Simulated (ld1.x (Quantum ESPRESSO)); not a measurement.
# Al: generating and testing a PAW potential

Task: generate the file, and judge it by its errors in other configurations, its logarithmic derivatives, its ghosts and its cutoff.

Program: ld1.x (Quantum ESPRESSO) 7.5. Reference atom: LDA (PW92), scalar-relativistic, spherical and spin-unpolarised. All values are calculated.

### Step 1. Settings

Typed settings, in words:

| Property | Result |
| --- | --- |
| element | aluminium (Al, Z = 13) |
| type | PAW |
| frozen core | [Ne] |
| valence charge | 3 |
| reference configuration | 3s2 3p1 |
| partial waves | 3s (bound): rcut 1.55, rcutus 1.90 bohr; 3s channel at 0.9 Ry: rcut 1.55, rcutus 1.90 bohr; 3p (bound): rcut 2.35, rcutus 3.10 bohr; 3p channel at 0.9 Ry: rcut 2.35, rcutus 3.10 bohr; 3d channel at -0.05 Ry: rc 2.30 bohr |
| local potential | the d channel |
| core correction | Bessel-smoothed model core, default radius (core density twice the valence density) |
| augmentation charge | PSQ, radius 1.40 bohr |

The outer shells as boxes (Hund's rule for the drawing; the calculation is spin-unpolarised):

```
[Ne] core
3s [↑↓]
3p [↑ ][  ][  ]
```

The nodes and maxima of the atom's own shells, from an earlier all-electron run, set the scale for the radii.

All-electron outer shells of the reference configuration (LDA (PW92), scalar-relativistic, ld1.x):

```csv
shell,level (eV),outermost node (bohr),outermost maximum (bohr)
2s,-107.51,0.17,0.50
2p,-69.72,–,0.43
3s,-7.83,0.80,2.06
3p,-2.78,0.82,2.64
```

### Step 2. Generating the potential

Contents of Al.in:

```
 &input
   title='Al', zed=13., rel=1, dft='PW', iswitch=3,
   config='[Ne] 3s2 3p1 3d-2',
   nld=3, rlderiv=3.35, eminld=-3.0, emaxld=5.0, deld=0.02
 /
 &inputp
   pseudotype=3, lpaw=.true., tm=.true., lloc=2,
   nlcc=.true., new_core_ps=.true.,
   which_augfun='PSQ', rmatch_augfun=1.40,
   file_pseudopw='Al.UPF', file_wfcaegen='ae.wfc', file_wfcncgen='nc.wfc', file_beta='beta', file_chi='chi', file_wfcusgen='us.wfc'
 /
5
3S  1  0   2.00   0.00  1.55  1.90  0.0
3S  1  0   0.00   0.90  1.55  1.90  0.0
3P  2  1   1.00   0.00  2.35  3.10  0.0
3P  2  1   0.00   0.90  2.35  3.10  0.0
3D  3  2  -2.00  -0.05  2.30  2.30  0.0
 &test
   configts(1)='3s2 3p1'
 /
```

Started as:

```
$ ld1.x < Al.in > Al.out
```

The output, Al.out (without the banner and most projector matrices):

```text
     Program LD1 v.7.5
     --------------------------- All-electron run ----------------------------

     Al
     scalar relativistic calculation

     atomic number is 13.00
     dft =PW   lsd =0 sic =0 latt =0  beta=0.20 tr2=1.0E-14
     Exchange-correlation= PW
                           (   1   4   0   0   0   0   0)
     mesh =1135 r(mesh) = 100.48924 a.u. xmin = -7.00 dx = 0.01250
     1 Ry =  13.60569312 eV, c = 137.03599908

     n l     nl                  e(Ry)          e(Ha)          e(eV)
     1 0     1S 1( 2.00)      -110.5638       -55.2819     -1504.2972
     2 0     2S 1( 2.00)        -7.9017        -3.9509      -107.5082
     2 1     2P 1( 6.00)        -5.1246        -2.5623       -69.7235
     3 0     3S 1( 2.00)        -0.5755        -0.2878        -7.8301
     3 1     3P 1( 1.00)        -0.2046        -0.1023        -2.7839

     final scf error:  4.5E-15 reached in  21 iterations

     Etot =    -483.531856 Ry,    -241.765928 Ha,   -6578.786052 eV

     Ekin =     483.883799 Ry,     241.941900 Ha,    6583.574480 eV
     Encl =   -1158.178541 Ry,    -579.089270 Ha,  -15757.821809 eV
     Eh   =     225.715292 Ry,     112.857646 Ha,    3071.012991 eV
     Exc  =     -34.952406 Ry,     -17.476203 Ha,    -475.551713 eV

     normalization and overlap integrals

     s(1S/1S) =  1.000000  <r> =   0.1206  <r2> =    0.0196  r(max) =   0.0789
     s(2S/2S) =  1.000000  <r> =   0.6291  <r2> =    0.4751  r(max) =   0.4954
     s(2P/2P) =  1.000000  <r> =   0.6047  <r2> =    0.4656  r(max) =   0.4264
     s(3S/3S) =  1.000000  <r> =   2.5337  <r2> =    7.5176  r(max) =   2.0597
     s(3P/3P) =  1.000000  <r> =   3.4404  <r2> =   14.2744  r(max) =   2.6447

     ------------------------ End of All-electron run ------------------------

     --------------------- Generating PAW atomic setup --------------------

      Generating local pot.: lloc=2, matching radius rcloc =   2.3000

      Computing core charge for nlcc:

       r > 1.31 : true rho core
      Core charge pseudized with two Bessel functions
      Integrated core pseudo-charge :   3.70
      Wfc-us  3S rcutus= 1.887  Estimated cut-off energy=    12.14 Ry
      Wfc-us  3S rcutus= 1.887  Estimated cut-off energy=    14.62 Ry
      Wfc-us  3P rcutus= 3.111  Estimated cut-off energy=     7.90 Ry
      Wfc-us  3P rcutus= 3.111  Estimated cut-off energy=    13.77 Ry

     Required augmentation: PSQ   radius:    1.400000

     Q pseudized with Bessel functions
     Expected ecutrho=     120.6689 due to l1=  1   l2=  1

     Estimated PAW energy =  -37.304845 Ryd

     The PAW screened D coefficients
     0.65428     0.74785     0.00000     0.00000
     0.74785     0.85448     0.00000     0.00000
     0.00000     0.00000     0.19289     0.24347
     0.00000     0.00000     0.24347     0.29534

     The PAW descreened D coefficients (US)
     0.56132     0.59823     0.00000     0.00000
     0.59823     0.63757     0.00000     0.00000
     0.00000     0.00000     0.17821     0.18232
     0.00000     0.00000     0.18232     0.16403

     ------------------- End of pseudopotential generation -------------------

     [... the all-electron block is printed once more ...]


     Computing logarithmic derivative in   3.33282
     Computing logarithmic derivative in   3.33282
     Computing the partial wave expansion
     R is outside the sphere for l=    0 j= 0.00
     R is outside the sphere for l=    0 j= 0.00
     R is outside the sphere for l=    1 j= 0.00
     R is outside the sphere for l=    1 j= 0.00
       no projector for channel:   2

     ---------------------- Testing the pseudopotential ----------------------

     Al
     scalar relativistic calculation

     atomic number is 13.00   valence charge is  3.00
     dft = SLA  PW   NOGX NOGC   lsd =0 sic =0 latt =0  beta=0.20 tr2=1.0E-14
     mesh =1135 r(mesh) = 100.48924 xmin = -7.00 dx = 0.01250

     n l     nl             e AE (Ry)        e PS (Ry)    De AE-PS (Ry)
     1 0     3S   1( 2.00)       -0.57550       -0.57551        0.00000
     2 1     3P   1( 1.00)       -0.20462       -0.20462        0.00000

     eps = 2.9E-16  iter =  3

     Etot =    -483.531856 Ry,    -241.765928 Ha,   -6578.786052 eV
     Etotps =   -37.304848 Ry,     -18.652424 Ha,    -507.558312 eV

     Ekin =       5.826091 Ry,       2.913045 Ha,      79.268004 eV
     Encl =     -11.076199 Ry,      -5.538099 Ha,    -150.699363 eV
     Ehrt =       2.897666 Ry,       1.448833 Ha,      39.424752 eV
     Ecxc =     -34.952406 Ry,     -17.476203 Ha,    -475.551706 eV
     (Ecc =      -5.009459 Ry,      -2.504730 Ha,     -68.157163 eV)

     ---------------------- End of pseudopotential test ----------------------
```

Run time: 1.7 s. Hardware: 1 thread, shared host. This counts the later configuration tests of the new file too.

All-electron and pseudo partial waves u(r) = r·R(r), from the program's wave files:

```csv
r (bohr),3p AE,3p PS,3s AE,3s PS
0.155,-0.1296,0.0068,0.0149,0.0481
0.310,-0.2148,0.0268,-0.2508,0.0985
0.465,-0.1979,0.0587,-0.2952,0.1528
0.620,-0.1240,0.1009,-0.1922,0.2121
0.775,-0.0276,0.1507,-0.0304,0.2762
0.930,0.0728,0.2057,0.1393,0.3440
1.085,0.1676,0.2628,0.2921,0.4132
1.240,0.2525,0.3193,0.4185,0.4806
1.395,0.3258,0.3726,0.5166,0.5426
1.550,0.3873,0.4208,0.5878,0.5957
1.705,0.4376,0.4622,0.6355,0.6366
1.860,0.4774,0.4960,0.6630,0.6630
2.015,0.5077,0.5219,0.6740,0.6740
2.170,0.5295,0.5400,0.6718,0.6718
2.325,0.5438,0.5512,0.6591,0.6591
2.480,0.5518,0.5564,0.6388,0.6388
2.635,0.5542,0.5566,0.6127,0.6127
2.790,0.5521,0.5529,0.5828,0.5828
2.945,0.5461,0.5462,0.5504,0.5504
3.100,0.5370,0.5370,0.5166,0.5166
3.255,0.5253,0.5253,0.4825,0.4825
3.410,0.5117,0.5117,0.4486,0.4486
3.565,0.4965,0.4965,0.4154,0.4154
3.720,0.4800,0.4800,0.3834,0.3834
3.875,0.4628,0.4628,0.3528,0.3528
4.030,0.4449,0.4449,0.3238,0.3238
```

### Step 3. Testing the new file in other configurations

Contents of Al.test.in:

```
 &input
   title='Al', zed=13., rel=1, dft='PW', iswitch=2,
   config='[Ne] 3s2 3p1 3d-2'
 /
 &test
   file_pseudo='Al.UPF', nconf=10,
   configts(1)='3s2 3p1',
   configts(2)='3s2 3p0',
   configts(3)='3s1 3p0',
   configts(4)='3s2 3p0.5',
   configts(5)='3s2 3p1.3',
   configts(6)='3s1 3p2',
   configts(7)='3s0 3p3',
   configts(8)='3s1 3p1',
   configts(9)='3s2 3p1', lsdts(9)=1,
   configts(10)='3s1 3p0', lsdts(10)=1
 /
```

Started as:

```
$ ld1.x < Al.test.in > Al.test.out
```

Al.test.out, the pseudopotential blocks:

```text
     ---------------------- Testing the pseudopotential ----------------------

     Al
     scalar relativistic calculation

     atomic number is 13.00   valence charge is  3.00
     dft =SLA  PW   NOGX NOGC   lsd =0 sic =0 latt =0  beta=0.20 tr2=1.0E-14
     mesh =1135 r(mesh) = 100.48924 xmin = -7.00 dx = 0.01250

     n l     nl             e AE (Ry)        e PS (Ry)    De AE-PS (Ry)
     1 0     3S   1( 2.00)       -0.57550       -0.57551        0.00000
     2 1     3P   1( 1.00)       -0.20462       -0.20462        0.00000

     eps = 2.9E-16  iter =  3

     Etot =    -483.531856 Ry,    -241.765928 Ha,   -6578.786052 eV
     Etotps =   -37.304848 Ry,     -18.652424 Ha,    -507.558312 eV

     Ekin =       5.826091 Ry,       2.913045 Ha,      79.268004 eV
     Encl =     -11.076199 Ry,      -5.538099 Ha,    -150.699363 eV
     Ehrt =       2.897666 Ry,       1.448833 Ha,      39.424752 eV
     Ecxc =     -34.952406 Ry,     -17.476203 Ha,    -475.551706 eV
     (Ecc =      -5.009459 Ry,      -2.504730 Ha,     -68.157163 eV)

     ---------------------- End of pseudopotential test ----------------------

     ---------------------- Testing the pseudopotential ----------------------

     Al
     [...]
     n l     nl             e AE (Ry)        e PS (Ry)    De AE-PS (Ry)
     1 0     3S   1( 2.00)       -1.09635       -1.09679        0.00044
     2 1     3P   1( 0.00)       -0.67256       -0.67284        0.00028

     eps = 7.3E-15  iter =  4

     Etot =    -483.102560 Ry,    -241.551280 Ha,   -6572.945183 eV
     Etotps =   -36.875457 Ry,     -18.437728 Ha,    -501.716147 eV
     dEtot_ae =       0.429296 Ry
     dEtot_ps =       0.429391 Ry,   Delta E=      -0.000095 Ry

     [...]
     ---------------------- End of pseudopotential test ----------------------

     ---------------------- Testing the pseudopotential ----------------------

     Al
     [...]
     n l     nl             e AE (Ry)        e PS (Ry)    De AE-PS (Ry)
     1 0     3S   1( 1.00)       -1.75876       -1.76260        0.00384
     2 1     3P   1( 0.00)       -1.27790       -1.28091        0.00302

     eps = 1.5E-15  iter =  6

     Etot =    -481.678860 Ry,    -240.839430 Ha,   -6553.574752 eV
     Etotps =   -35.449933 Ry,     -17.724967 Ha,    -482.320911 eV
     dEtot_ae =       1.852996 Ry
     dEtot_ps =       1.854915 Ry,   Delta E=      -0.001918 Ry

     [...]
     ---------------------- End of pseudopotential test ----------------------

     ---------------------- Testing the pseudopotential ----------------------

     Al
     [...]
     n l     nl             e AE (Ry)        e PS (Ry)    De AE-PS (Ry)
     1 0     3S   1( 2.00)       -0.82150       -0.82160        0.00010
     2 1     3P   1( 0.50)       -0.42470       -0.42475        0.00005

     eps = 1.4E-15  iter =  4

     Etot =    -483.375872 Ry,    -241.687936 Ha,   -6576.663771 eV
     Etotps =   -37.148849 Ry,     -18.574425 Ha,    -505.435841 eV
     dEtot_ae =       0.155985 Ry
     dEtot_ps =       0.155999 Ry,   Delta E=      -0.000014 Ry

     [...]
     ---------------------- End of pseudopotential test ----------------------

     ---------------------- Testing the pseudopotential ----------------------

     Al
     [...]
     n l     nl             e AE (Ry)        e PS (Ry)    De AE-PS (Ry)
     1 0     3S   1( 2.00)       -0.44671       -0.44671       -0.00001
     2 1     3P   1( 1.30)       -0.09031       -0.09031       -0.00000

     eps = 2.5E-15  iter =  4

     Etot =    -483.575696 Ry,    -241.787848 Ha,   -6579.382521 eV
     Etotps =   -37.348690 Ry,     -18.674345 Ha,    -508.154816 eV
     dEtot_ae =      -0.043840 Ry
     dEtot_ps =      -0.043842 Ry,   Delta E=       0.000003 Ry

     [...]
     ---------------------- End of pseudopotential test ----------------------

     ---------------------- Testing the pseudopotential ----------------------

     Al
     [...]
     n l     nl             e AE (Ry)        e PS (Ry)    De AE-PS (Ry)
     1 0     3S   1( 1.00)       -0.63677       -0.63700        0.00023
     2 1     3P   1( 2.00)       -0.25031       -0.25037        0.00005

     eps = 1.0E-17  iter =  7

     Etot =    -483.152976 Ry,    -241.576488 Ha,   -6573.631125 eV
     Etotps =   -36.925871 Ry,     -18.462935 Ha,    -502.402067 eV
     dEtot_ae =       0.378880 Ry
     dEtot_ps =       0.378977 Ry,   Delta E=      -0.000097 Ry

     [...]
     ---------------------- End of pseudopotential test ----------------------

     ---------------------- Testing the pseudopotential ----------------------

     Al
     [...]
     n l     nl             e AE (Ry)        e PS (Ry)    De AE-PS (Ry)
     1 0     3S   1( 0.00)       -0.68922       -0.68968        0.00046
     2 1     3P   1( 3.00)       -0.28959       -0.28972        0.00012

     eps = 4.5E-16  iter =  7

     Etot =    -482.759762 Ry,    -241.379881 Ha,   -6568.281174 eV
     Etotps =   -36.532396 Ry,     -18.266198 Ha,    -497.048567 eV
     dEtot_ae =       0.772094 Ry
     dEtot_ps =       0.772452 Ry,   Delta E=      -0.000358 Ry

     [...]
     ---------------------- End of pseudopotential test ----------------------

     ---------------------- Testing the pseudopotential ----------------------

     Al
     [...]
     n l     nl             e AE (Ry)        e PS (Ry)    De AE-PS (Ry)
     1 0     3S   1( 1.00)       -1.15517       -1.15610        0.00093
     2 1     3P   1( 1.00)       -0.72341       -0.72399        0.00058

     eps = 3.6E-15  iter =  5

     Etot =    -482.674876 Ry,    -241.337438 Ha,   -6567.126240 eV
     Etotps =   -36.447509 Ry,     -18.223755 Ha,    -495.893627 eV
     dEtot_ae =       0.856980 Ry
     dEtot_ps =       0.857339 Ry,   Delta E=      -0.000358 Ry

     [...]
     ---------------------- End of pseudopotential test ----------------------

     ---------------------- Testing the pseudopotential ----------------------

     Al
     [...]
     n l     nl             e AE (Ry)        e PS (Ry)    De AE-PS (Ry)
     1 0     3S   1( 1.00)       -0.59380       -0.59377       -0.00003
     2 1     3P   1( 1.00)       -0.22146       -0.22145       -0.00001
     1 0     3S   2( 1.00)       -0.54627       -0.54633        0.00006
     2 1     3P   2( 0.00)       -0.17791       -0.17794        0.00003

     eps = 6.2E-16  iter =  7

     Etot =    -483.542662 Ry,    -241.771331 Ha,   -6578.933067 eV
     Etotps =   -37.315645 Ry,     -18.657822 Ha,    -507.705213 eV
     dEtot_ae =      -0.010805 Ry
     dEtot_ps =      -0.010797 Ry,   Delta E=      -0.000008 Ry

     [...]
     ---------------------- End of pseudopotential test ----------------------

     ---------------------- Testing the pseudopotential ----------------------

     Al
     [...]
     n l     nl             e AE (Ry)        e PS (Ry)    De AE-PS (Ry)
     1 0     3S   1( 1.00)       -1.80696       -1.81064        0.00368
     2 1     3P   1( 0.00)       -1.32056       -1.32350        0.00295
     1 0     3S   2( 0.00)       -1.66334       -1.66960        0.00626  !
     2 1     3P   2( 0.00)       -1.18917       -1.19428        0.00511  !

     eps = 3.8E-15  iter =  6

     Etot =    -481.711241 Ry,    -240.855620 Ha,   -6554.015316 eV
     Etotps =   -35.481987 Ry,     -17.740993 Ha,    -482.757026 eV
     dEtot_ae =       1.820616 Ry
     dEtot_ps =       1.822861 Ry,   Delta E=      -0.002245 Ry

     [...]
     ---------------------- End of pseudopotential test ----------------------
```

The tests as a table, with energies relative to 3s2 3p1. Spin-polarised rows fill open shells by Hund's rule and count from the unpolarised reference.

| valence configuration | charge | ΔE all-electron (eV) | error AE − PS (meV) |
| --- | --- | --- | --- |
| 3s2 3p0 | +1 | 5.841 | -1.3 |
| 3s1 3p0 | +2 | 25.211 | -26 |
| 3s2 3p0.5 | +0.5 | 2.122 | -0.2 |
| 3s2 3p1.3 | -0.3 | -0.596 | 0.0 |
| 3s1 3p2 | 0 | 5.155 | -1.3 |
| 3s0 3p3 | 0 | 10.505 | -4.9 |
| 3s1 3p1 | +1 | 11.660 | -4.9 |
| 3s2 3p1 (spin-polarised) | 0 | -0.147 | -0.1 |
| 3s1 3p0 (spin-polarised) | +2 | 24.771 | -31 |

### Step 4. Scattering by logarithmic derivatives

Taken from the files of the generation run. The phase is arctan(r·u′/u) with u = r·R, unwrapped, with energies in Ry. A pole is an energy at which the radial function vanishes at the test radius. The pseudo phase is shifted by a multiple of π to meet the all-electron one at the reference energy. Levels narrower than the energy grid can be missing from the poles. Left out: p, where the overlap operator is not positive , so their phases aren't trusted. The last column is the largest difference on the grid between −1 and +1 Ry.

```tsv
channel	radius (bohr)	reference (Ry)	poles AE	poles PS	window around the reference with phases within 0.05 rad (Ry)	largest difference near zero (rad)
s	3.33	-0.58	-0.14, 3.89	-0.14, 3.70, 4.80	below 4.1	0.000
d	3.33	-0.05	1.32, 4.71	1.33	below 2.4	0.002
```

Phases (rad) along the scan:

```csv
E (Ry),d AE,d PS,s AE,s PS
-3.00,1.400,1.400,1.376,1.376
-2.52,1.385,1.385,1.351,1.351
-2.04,1.365,1.365,1.313,1.313
-1.56,1.337,1.337,1.240,1.240
-1.08,1.294,1.294,1.017,1.017
-0.60,1.218,1.218,-0.905,-0.905
-0.12,1.026,1.026,-1.578,-1.578
0.36,0.020,0.021,-1.737,-1.737
0.84,-1.307,-1.305,-1.897,-1.897
1.32,-1.570,-1.566,-2.306,-2.307
1.80,-1.715,-1.706,-3.782,-3.787
2.28,-1.933,-1.897,-4.401,-4.404
2.76,-3.038,-2.677,-4.567,-4.572
3.24,-4.346,-4.236,-4.646,-4.654
3.72,-4.566,-4.524,-4.698,-4.715
4.20,-4.654,-4.625,-4.739,-4.832
4.68,-4.709,-4.683,-4.778,-7.827
```

### Step 5. Plane-wave convergence, by spherical Bessel functions

A separate test, outside the generator: the pseudo-atom's Hamiltonian at the reference potential is diagonalised in spherical Bessel functions j_l(qr) that vanish at 20 bohr, with q² up to the cutoff.

No cutoffs are read. The overlap operator is not positive in p (lowest eigenvalue -0.089), so the test is not defined there. The ghost test is not conclusive.

### Step 6. What came out

| quantity | value |
| --- | --- |
| cutoffs | not determined |
| bound ghosts | not determined |
| largest test error (AE − PS), unpolarised tests | -26 meV, for 3s1 3p0 |
| largest phase difference near zero energy, channels read | 0.002 rad |
| lowest eigenvalue of the overlap (Bessel basis) | -0.089 (p) |
| density cutoff estimated by the generator | 121 Ry |

**Reading.** The overlap operator is not positive definite in p, so a plane-wave run would break down once the basis is large enough. No cutoffs are read. Ghosts could not be judged. Near zero energy the phases of the channels with partial waves that could be evaluated agree within 0.002 rad. These are tests on the free atom; a crystal test is still owed.
